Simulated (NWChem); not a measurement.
```tsv
	SMILES	formula	geometry optimised at
A	O=C1CCCC1	C5H8O	PBE0/def2-SVP
B	C1CCOC1	C4H8O	PBE0/def2-SVP
C	C1=CCCC=C1	C6H8	PBE0/def2-SVP
D	C(C)OCC	C4H10O	PBE-D3(BJ)/def2-SVP
```

Task: Rank by dipole moment, lowest first, as NWChem gives it at B3LYP/3-21G. Flexible species stand in one conformer each, which need not be the lowest.

Result: C (0.43 D), D (1.24 D), B (1.88 D), A (2.60 D)
